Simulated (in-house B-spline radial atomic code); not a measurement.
**Eu¹¹⁺: density, ELF and screening along the radius**

Aim: the shell structure of Eu¹¹⁺ in the radial density, the electron localisation function and the screened nuclear charge, under several settings.

Program: in-house B-spline radial atomic code version 1. Level of theory: several methods, spin-polarised, as named in each step; spherical all-electron atom at the radial basis limit. These are calculated values, not measurements, unless marked.

## 1. What is computed

```
element       : europium (Z = 63)
charge        : +11
electrons     : 52
configuration : [Kr] 4d10 4f4 5s2
nucleus       : point (non-relativistic runs) or finite (X2C runs)
```

Outer shells as boxes (Hund's rule):

[Kr] 4d10 4f4 5s2
```
[Kr] core
4d [↑↓][↑↓][↑↓][↑↓][↑↓]
4f [↑ ][↑ ][↑ ][↑ ][  ][  ][  ]
5s [↑↓]
```

Where spins are not typed, each open shell is filled with up spins first.

## 2. LDA (VWN5), non-rel.

Settings, as recorded:

```ini
Z = 63
electrons = 52.0
configuration = [Kr] 4d10 4f4 5s2
hamiltonian = nr
method = lda,vwn
spin_polarised = True
```

Started as:

```sh
$ python run_scf.py task.json out
```

task.json lists these runs, among others, and the program works through them in turn.

Main fields of the result record, rounded:

```text
{
  "status": "converged",
  "scf [iteration, energy, orbital gradient]": [
    [1, -10320.4777154, 2.23],
    [2, -10361.8511232, 1.37],
    [3, -10384.1507874, 0.328],
    [4, -10385.6492152, 0.0717],
    [5, -10385.6897283, 0.0443],
    [6, -10385.715555, 0.00468],
    [7, -10385.7156577, 0.000138],
    [8, -10385.7156578, 3.39e-06],
    [9, -10385.7156578, 4.73e-07]
  ],
  "energy [hartree]": {"total": -10385.7156578, "kinetic": 10381.5889721, "nuclear": -24270.8194441, "coulomb": 3722.94632867, "xc": -219.431514527},
  "orbitals [hartree, bohr; first row names the columns]": [
    ["name", "occ", "eps", "<r>", "<r^2>", "<1/r>", "r_max", "density_at_nucleus", "spin_orbit_zeta"],
    ["1s up", 1.0, -1679.6513, 0.024098, 0.00077628, 62.418, 0.015977, 78123.0, "-"],
    ["1s down", 1.0, -1679.6517, 0.024098, 0.00077628, 62.418, 0.015977, 78123.0, "-"],
    ["2s up", 1.0, -272.52329, 0.10268, 0.012367, 14.494, 0.087593, 8405.5, "-"],
    ["2s down", 1.0, -272.51932, 0.10268, 0.012366, 14.494, 0.087592, 8405.9, "-"],
    ["2p up", 3.0, -259.49933, 0.087085, 0.0091995, 14.524, 0.068165, "-", 13.788],
    ["2p down", 3.0, -259.49711, 0.087083, 0.0091989, 14.524, 0.068165, "-", 13.789],
    ["3s up", 1.0, -65.447982, 0.26578, 0.080486, 5.4487, 0.2445, 1764.0, "-"],
    ["3s down", 1.0, -65.360861, 0.2656, 0.080375, 5.4533, 0.24439, 1767.2, "-"],
    ["3p up", 3.0, -59.659522, 0.25543, 0.075426, 5.3905, 0.23161, "-", 2.7764],
    ["3p down", 3.0, -59.579552, 0.25522, 0.075305, 5.3952, 0.2315, "-", 2.7817],
    ["3d up", 5.0, -48.832032, 0.22701, 0.060466, 5.2888, 0.18497, "-", 0.41563],
    ["3d down", 5.0, -48.772712, 0.22677, 0.060332, 5.2932, 0.18486, "-", 0.41648],
    ["4s up", 1.0, -18.423237, 0.59371, 0.39692, 2.3517, 0.55608, 425.8, "-"],
    ["4s down", 1.0, -18.26931, 0.59411, 0.39747, 2.3493, 0.55609, 424.72, "-"],
    ["4p up", 3.0, -16.160843, 0.60594, 0.41638, 2.2649, 0.56116, "-", 0.63137],
    ["4p down", 3.0, -16.008369, 0.60648, 0.41717, 2.2621, 0.56119, "-", 0.6294],
    ["4d up", 5.0, -12.116574, 0.63389, 0.46303, 2.0793, 0.56689, "-", 0.080617],
    ["4d down", 5.0, -11.966855, 0.63502, 0.46483, 2.0753, 0.56705, "-", 0.080227],
    ["4f up", 4.0, -7.118139, 0.70513, 0.59245, 1.7253, 0.5444, "-", 0.0098397],
    ["5s up", 1.0, -7.3189435, 1.2378, 1.7027, 1.0837, 1.1881, 106.43, "-"],
    ["5s down", 1.0, -7.2440522, 1.2454, 1.7234, 1.0752, 1.1936, 104.41, "-"]
  ],
  "sum_r [bohr^k]": {"-1": 385.2511, "1": 21.58168, "2": 15.02881},
  "density_at_nucleus [bohr^-3]": 177650.7,
  "spin_density_at_nucleus [bohr^-3]": -0.44889,
  "mass_velocity [hartree]": -1309.984,
  "darwin [hartree]": 936.1769,
  "radius_at_0.001 [bohr]": 2.345,
  "radius_enclosing_fraction [bohr]": {"0.5": 0.3117, "0.9": 0.8642, "0.99": 1.533},
  "slater [hartree]": {
    "F0(4f up,4f up)": 1.2904,
    "F2(4f up,4f up)": 0.64421,
    "F4(4f up,4f up)": 0.41087,
    "F6(4f up,4f up)": 0.29757,
    "F0(4f up,5s up)": 0.86026,
    "G3(4f up,5s up)": 0.12138,
    "F0(4f up,5s down)": 0.85591,
    "F0(5s up,5s up)": 0.72431,
    "F0(5s up,5s down)": 0.72211,
    "F0(5s down,5s down)": 0.71994
  }
}
```

It took 0.61 s on 1 thread, shared host.

radius_at_0.001 is where the density falls to 0.001 electrons per bohr³.

The record's radial tables, every 2nd point:

| r (bohr) | 4πr²n (1/bohr) | ELF | screened charge r·V (e) | reduced gradient s | 4πr²(n↑−n↓) |
| --- | --- | --- | --- | --- | --- |
| 0.00362 | 18.55 | 0.9989 | 61.62 | 0.4206 | -0.00005 |
| 0.00542 | 33.17 | 0.9979 | 60.95 | 0.4520 | -0.0001003 |
| 0.00813 | 53.22 | 0.9947 | 59.99 | 0.5017 | -0.0002063 |
| 0.0122 | 72.68 | 0.9796 | 58.63 | 0.5783 | -0.0004720 |
| 0.0183 | 80.10 | 0.8759 | 56.77 | 0.6753 | -0.001221 |
| 0.0274 | 73.51 | 0.4686 | 54.30 | 0.6671 | -0.003128 |
| 0.0412 | 77.41 | 0.3585 | 50.95 | 0.3590 | -0.006455 |
| 0.0617 | 103.1 | 0.6842 | 46.65 | 0.3002 | -0.007709 |
| 0.0926 | 101.1 | 0.6210 | 41.42 | 0.4625 | 0.006505 |
| 0.139 | 84.42 | 0.3667 | 35.45 | 0.3028 | 0.1311 |
| 0.208 | 94.63 | 0.7172 | 29.01 | 0.3209 | 0.8612 |
| 0.313 | 51.36 | 0.3783 | 22.97 | 0.6190 | 3.066 |
| 0.469 | 43.60 | 0.5332 | 17.46 | 0.1703 | 5.659 |
| 0.703 | 34.25 | 0.7026 | 13.26 | 0.5502 | 5.079 |
| 1.05 | 9.102 | 0.2551 | 11.52 | 1.022 | 2.034 |
| 1.58 | 1.678 | 0.2840 | 11.05 | 1.996 | 0.2370 |
| 2.37 | 0.06130 | 0.06722 | 11.00 | 9.670 | 0.002989 |
| 3.56 | 0.00009 | 0.00006 | 11.00 | 124.7 | 0.00000 |

## 3. PBE, non-rel.

Settings, as recorded:

```ini
Z = 63
electrons = 52.0
configuration = [Kr] 4d10 4f4 5s2
hamiltonian = nr
method = pbe,pbe
spin_polarised = True
```

Result record:

```text
{
  "status": "converged",
  "scf [iteration, energy, orbital gradient]": [
    [1, -10327.0464597, 2.2],
    [2, -10369.0827178, 1.34],
    [3, -10390.7551918, 0.312],
    [4, -10392.2370823, 0.073],
    [5, -10392.2775474, 0.0439],
    [6, -10392.3038804, 0.0042],
    [7, -10392.3039522, 0.00013],
    [8, -10392.3039523, 8.2e-06],
    [9, -10392.3039523, 7.47e-07],
    [10, -10392.3039523, 1.79e-08]
  ],
  "energy [hartree]": {"total": -10392.3039522, "kinetic": 10389.5198996, "nuclear": -24279.3918444, "coulomb": 3723.6598114, "xc": -226.091818889},
  "orbitals [hartree, bohr; first row names the columns]": [
    ["name", "occ", "eps", "<r>"],
    ["1s up", 1.0, -1681.1243, 0.024083],
    ["1s down", 1.0, -1681.1247, 0.024083],
    ["2s up", 1.0, -272.69961, 0.10262],
    ["2s down", 1.0, -272.69752, 0.10262],
    ["2p up", 3.0, -259.56497, 0.087062],
    ["2p down", 3.0, -259.56403, 0.08706],
    ["3s up", 1.0, -65.486645, 0.26547],
    ["3s down", 1.0, -65.400564, 0.26527],
    ["3p up", 3.0, -59.666822, 0.25523],
    ["3p down", 3.0, -59.588416, 0.255],
    ["3d up", 5.0, -48.820191, 0.22691],
    ["3d down", 5.0, -48.763629, 0.22665],
    ["4s up", 1.0, -18.452383, 0.59328],
    ["4s down", 1.0, -18.294301, 0.5936],
    ["4p up", 3.0, -16.17613, 0.60568],
    ["4p down", 3.0, -16.018902, 0.60614],
    ["4d up", 5.0, -12.116318, 0.63376],
    ["4d down", 5.0, -11.960486, 0.63477],
    ["4f up", 4.0, -7.1035948, 0.70489],
    ["5s up", 1.0, -7.2947544, 1.2397],
    ["5s down", 1.0, -7.2135119, 1.2478]
  ],
  "sum_r [bohr^k]": {"-1": 385.3872, "1": 21.57713, "2": 15.02515}
}
```

It took 0.31 s on 1 thread, shared host.

The record's radial tables, every 4th point:

| r (bohr) | 4πr²n (1/bohr) | ELF | screened charge r·V (e) | reduced gradient s | 4πr²(n↑−n↓) |
| --- | --- | --- | --- | --- | --- |
| 0.00362 | 18.58 | 0.9989 | 61.62 | 0.4206 | -0.00004 |
| 0.00814 | 53.36 | 0.9947 | 59.99 | 0.5020 | -0.0001848 |
| 0.0183 | 80.14 | 0.8758 | 56.77 | 0.6757 | -0.001289 |
| 0.0412 | 77.41 | 0.3584 | 50.95 | 0.3585 | -0.006968 |
| 0.0927 | 101.0 | 0.6200 | 41.41 | 0.4634 | 0.005551 |
| 0.209 | 94.60 | 0.7200 | 28.93 | 0.3241 | 0.8699 |
| 0.469 | 43.60 | 0.5337 | 17.45 | 0.1674 | 5.655 |
| 1.06 | 8.736 | 0.2473 | 11.49 | 1.034 | 1.965 |
| 2.38 | 0.06051 | 0.06969 | 11.00 | 9.681 | 0.002751 |

## 4. Hartree-Fock, non-rel.

Settings, as recorded:

```ini
Z = 63
electrons = 52.0
configuration = [Kr] 4d10 4f4 5s2
hamiltonian = nr
method = hf
spin_polarised = True
```

Result record:

```text
{
  "status": "converged",
  "scf [iteration, energy, orbital gradient]": [
    [1, -10324.8639211, 2.2],
    [2, -10375.1327814, 1.08],
    [3, -10388.5940534, 0.304],
    [4, -10389.8873529, 0.0968],
    [5, -10389.9801622, 0.0429],
    [6, -10390.0042255, 0.0027],
    [7, -10390.0042692, 0.000524],
    [8, -10390.0042714, 4.4e-05],
    [9, -10390.0042714, 4.92e-06],
    [10, -10390.0042714, 4.82e-07]
  ],
  "energy [hartree]": {"total": -10390.0042714, "kinetic": 10390.0041862, "nuclear": -24279.6272452, "coulomb": 3722.17706233, "exact_exchange": -222.558274803},
  "orbitals [hartree, bohr; first row names the columns]": [
    ["name", "occ", "eps", "<r>"],
    ["1s up", 1.0, -1698.0989, 0.024081],
    ["1s down", 1.0, -1698.1, 0.024081],
    ["2s up", 1.0, -279.72434, 0.10253],
    ["2s down", 1.0, -279.71985, 0.10252],
    ["2p up", 3.0, -265.76156, 0.087119],
    ["2p down", 3.0, -265.75949, 0.087115],
    ["3s up", 1.0, -68.813929, 0.26446],
    ["3s down", 1.0, -68.670952, 0.26411],
    ["3p up", 3.0, -62.567487, 0.25469],
    ["3p down", 3.0, -62.418395, 0.25425],
    ["3d up", 5.0, -51.100723, 0.22672],
    ["3d down", 5.0, -50.948549, 0.22603],
    ["4s up", 1.0, -20.036441, 0.59132],
    ["4s down", 1.0, -19.746105, 0.59171],
    ["4p up", 3.0, -17.506583, 0.60564],
    ["4p down", 3.0, -17.18718, 0.60635],
    ["4d up", 5.0, -13.022829, 0.63375],
    ["4d down", 5.0, -12.610122, 0.63608],
    ["4f up", 4.0, -7.653111, 0.7001],
    ["5s up", 1.0, -7.4580607, 1.2555],
    ["5s down", 1.0, -7.3912702, 1.2639]
  ],
  "sum_r [bohr^k]": {"-1": 385.3909, "1": 21.58305, "2": 15.04799}
}
```

Wall time 0.47 s (1 thread, shared host).

The record's radial tables, every 4th point:

| r (bohr) | 4πr²n (1/bohr) | ELF | screened charge r·V (e) | reduced gradient s | 4πr²(n↑−n↓) |
| --- | --- | --- | --- | --- | --- |
| 0.00363 | 18.66 | 0.9989 | 61.62 | 0.4205 | -0.00007 |
| 0.00817 | 53.57 | 0.9947 | 59.98 | 0.5023 | -0.0002805 |
| 0.0184 | 80.14 | 0.8731 | 56.74 | 0.6771 | -0.001703 |
| 0.0415 | 77.71 | 0.3616 | 50.88 | 0.3530 | -0.009070 |
| 0.0934 | 100.5 | 0.6136 | 41.30 | 0.4661 | 0.001667 |
| 0.210 | 94.62 | 0.7241 | 28.86 | 0.3271 | 0.8710 |
| 0.474 | 43.92 | 0.5534 | 17.32 | 0.1669 | 5.774 |
| 1.07 | 8.319 | 0.2327 | 11.48 | 1.057 | 1.852 |
| 2.41 | 0.05668 | 0.1118 | 11.00 | 9.886 | 0.001390 |

## 5. BP86, non-rel.

Changes to the settings of step 4:

```diff
@@ -4,3 +4,3 @@
 hamiltonian = nr
-method = hf
+method = b88,p86
 spin_polarised = True
```

Result record:

```text
{
  "status": "converged",
  "scf [iteration, energy, orbital gradient]": [
    [1, -10328.4016333, 2.2],
    [2, -10370.4143072, 1.34],
    [3, -10392.1473077, 0.314],
    [4, -10393.6373483, 0.0751],
    [5, -10393.6788673, 0.0443],
    [6, -10393.7053765, 0.00428],
    [7, -10393.7054518, 0.000134],
    [8, -10393.7054519, 6.07e-06],
    [9, -10393.7054519, 5.84e-07]
  ],
  "energy [hartree]": {"total": -10393.7054519, "kinetic": 10390.8878474, "nuclear": -24281.0091072, "coulomb": 3723.92240314, "xc": -227.506595164},
  "orbitals [hartree, bohr; first row names the columns]": [
    ["name", "occ", "eps", "<r>"],
    ["1s up", 1.0, -1681.3636, 0.024081],
    ["1s down", 1.0, -1681.364, 0.024081],
    ["2s up", 1.0, -272.73551, 0.10262],
    ["2s down", 1.0, -272.73336, 0.10261],
    ["2p up", 3.0, -259.60751, 0.087054],
    ["2p down", 3.0, -259.60651, 0.087052],
    ["3s up", 1.0, -65.499738, 0.26547],
    ["3s down", 1.0, -65.415375, 0.26527],
    ["3p up", 3.0, -59.680664, 0.25522],
    ["3p down", 3.0, -59.603704, 0.255],
    ["3d up", 5.0, -48.830397, 0.2269],
    ["3d down", 5.0, -48.774667, 0.22666],
    ["4s up", 1.0, -18.45436, 0.59325],
    ["4s down", 1.0, -18.299718, 0.59359],
    ["4p up", 3.0, -16.17851, 0.60566],
    ["4p down", 3.0, -16.02486, 0.60612],
    ["4d up", 5.0, -12.11869, 0.6338],
    ["4d down", 5.0, -11.966729, 0.6348],
    ["4f up", 4.0, -7.107353, 0.705],
    ["5s up", 1.0, -7.3019852, 1.2375],
    ["5s down", 1.0, -7.2226549, 1.2455]
  ],
  "sum_r [bohr^k]": {"-1": 385.4128, "1": 21.57309, "2": 15.01277}
}
```

Wall time 0.27 s (1 thread, shared host).

The record's radial tables, every 4th point:

| r (bohr) | 4πr²n (1/bohr) | ELF | screened charge r·V (e) | reduced gradient s | 4πr²(n↑−n↓) |
| --- | --- | --- | --- | --- | --- |
| 0.00362 | 18.58 | 0.9989 | 61.62 | 0.4206 | -0.00003 |
| 0.00813 | 53.30 | 0.9948 | 59.99 | 0.5018 | -0.0001621 |
| 0.0183 | 80.15 | 0.8758 | 56.77 | 0.6757 | -0.001224 |
| 0.0412 | 77.42 | 0.3585 | 50.95 | 0.3585 | -0.006674 |
| 0.0926 | 101.1 | 0.6209 | 41.42 | 0.4632 | 0.005853 |
| 0.208 | 94.74 | 0.7180 | 29.01 | 0.3206 | 0.8557 |
| 0.469 | 43.61 | 0.5339 | 17.45 | 0.1677 | 5.654 |
| 1.05 | 9.068 | 0.2535 | 11.51 | 1.024 | 2.035 |
| 2.37 | 0.06088 | 0.06759 | 11.00 | 9.670 | 0.002829 |

## 6. PW91, non-rel.

Settings, as recorded:

```ini
Z = 63
electrons = 52.0
configuration = [Kr] 4d10 4f4 5s2
hamiltonian = nr
method = pw91,pw91
spin_polarised = True
```

Result record:

```text
{
  "status": "converged",
  "scf [iteration, energy, orbital gradient]": [
    [1, -10328.1463949, 2.2],
    [2, -10370.1207403, 1.35],
    [3, -10391.9203413, 0.312],
    [4, -10393.4058742, 0.0736],
    [5, -10393.4461842, 0.0439],
    [6, -10393.472478, 0.00424],
    [7, -10393.4725518, 0.000131],
    [8, -10393.4725519, 7.24e-06],
    [9, -10393.4725519, 6.74e-07],
    [10, -10393.4725519, 2.15e-08]
  ],
  "energy [hartree]": {"total": -10393.4725519, "kinetic": 10390.6032195, "nuclear": -24280.7225858, "coulomb": 3723.91884459, "xc": -227.272030156},
  "orbitals [hartree, bohr; first row names the columns]": [
    ["name", "occ", "eps", "<r>"],
    ["1s up", 1.0, -1681.2834, 0.024082],
    ["1s down", 1.0, -1681.2837, 0.024082],
    ["2s up", 1.0, -272.73132, 0.10262],
    ["2s down", 1.0, -272.72906, 0.10262],
    ["2p up", 3.0, -259.61223, 0.087055],
    ["2p down", 3.0, -259.61116, 0.087053],
    ["3s up", 1.0, -65.496386, 0.26549],
    ["3s down", 1.0, -65.410689, 0.26529],
    ["3p up", 3.0, -59.68017, 0.25523],
    ["3p down", 3.0, -59.601981, 0.255],
    ["3d up", 5.0, -48.832705, 0.2269],
    ["3d down", 5.0, -48.776027, 0.22665],
    ["4s up", 1.0, -18.45391, 0.59327],
    ["4s down", 1.0, -18.296537, 0.59361],
    ["4p up", 3.0, -16.179132, 0.60565],
    ["4p down", 3.0, -16.022778, 0.60612],
    ["4d up", 5.0, -12.120328, 0.63374],
    ["4d down", 5.0, -11.965739, 0.63475],
    ["4f up", 4.0, -7.1087718, 0.70493],
    ["5s up", 1.0, -7.3023348, 1.2394],
    ["5s down", 1.0, -7.2210264, 1.2473]
  ],
  "sum_r [bohr^k]": {"-1": 385.4083, "1": 21.57602, "2": 15.02401}
}
```

It took 0.3 s on 1 thread, shared host.

The record's radial tables, every 4th point:

| r (bohr) | 4πr²n (1/bohr) | ELF | screened charge r·V (e) | reduced gradient s | 4πr²(n↑−n↓) |
| --- | --- | --- | --- | --- | --- |
| 0.00362 | 18.58 | 0.9989 | 61.62 | 0.4206 | -0.00004 |
| 0.00814 | 53.36 | 0.9947 | 59.99 | 0.5020 | -0.0001922 |
| 0.0183 | 80.14 | 0.8758 | 56.77 | 0.6757 | -0.001271 |
| 0.0412 | 77.43 | 0.3585 | 50.95 | 0.3585 | -0.006832 |
| 0.0927 | 101.0 | 0.6199 | 41.41 | 0.4633 | 0.005675 |
| 0.209 | 94.59 | 0.7200 | 28.93 | 0.3242 | 0.8717 |
| 0.469 | 43.61 | 0.5338 | 17.45 | 0.1678 | 5.656 |
| 1.06 | 8.745 | 0.2477 | 11.49 | 1.033 | 1.966 |
| 2.38 | 0.06123 | 0.07068 | 11.00 | 9.577 | 0.002827 |

## 7. Results

| run | total energy (hartree) | highest level (eV) | radius holding 50 / 90 / 99 % (bohr) | radius at n = 0.001 (bohr) | ELF minima on the full grid (bohr) |
| --- | --- | --- | --- | --- | --- |
| LDA (VWN5), non-rel. | -10385.7157 | -193.69 | 0.312 / 0.864 / 1.53 | 2.35 | 0.034, 0.14, 0.38, 1.3 |
| PBE, non-rel. | -10392.3040 | -193.30 | 0.312 / 0.863 / 1.53 | 2.35 | 0.034, 0.14, 0.38, 1.3 |
| Hartree-Fock, non-rel. | -10390.0043 | -201.13 | 0.311 / 0.862 / 1.54 | 2.37 | 0.034, 0.14, 0.39, 1.3 |
| BP86, non-rel. | -10393.7055 | -193.40 | 0.312 / 0.863 / 1.53 | 2.34 | 0.034, 0.14, 0.38, 1.3 |
| PW91, non-rel. | -10393.4726 | -193.44 | 0.312 / 0.863 / 1.53 | 2.35 | 0.034, 0.14, 0.38, 1.3 |

**Reading.** In the first run ELF has 4 minima on the grid, which mark the borders between shells. On the record's full grid the screened charge (r times the electrostatic potential) falls from 62.9 near the nucleus to 11.00 at 4.4 bohr; far out it tends to the net charge, 11. The grid is coarse (about 22 % a step), so the places of minima are rough.

Members of this set that are not shown: 4 used exact exchange with fractional occupations of an open shell, which is unsound here.
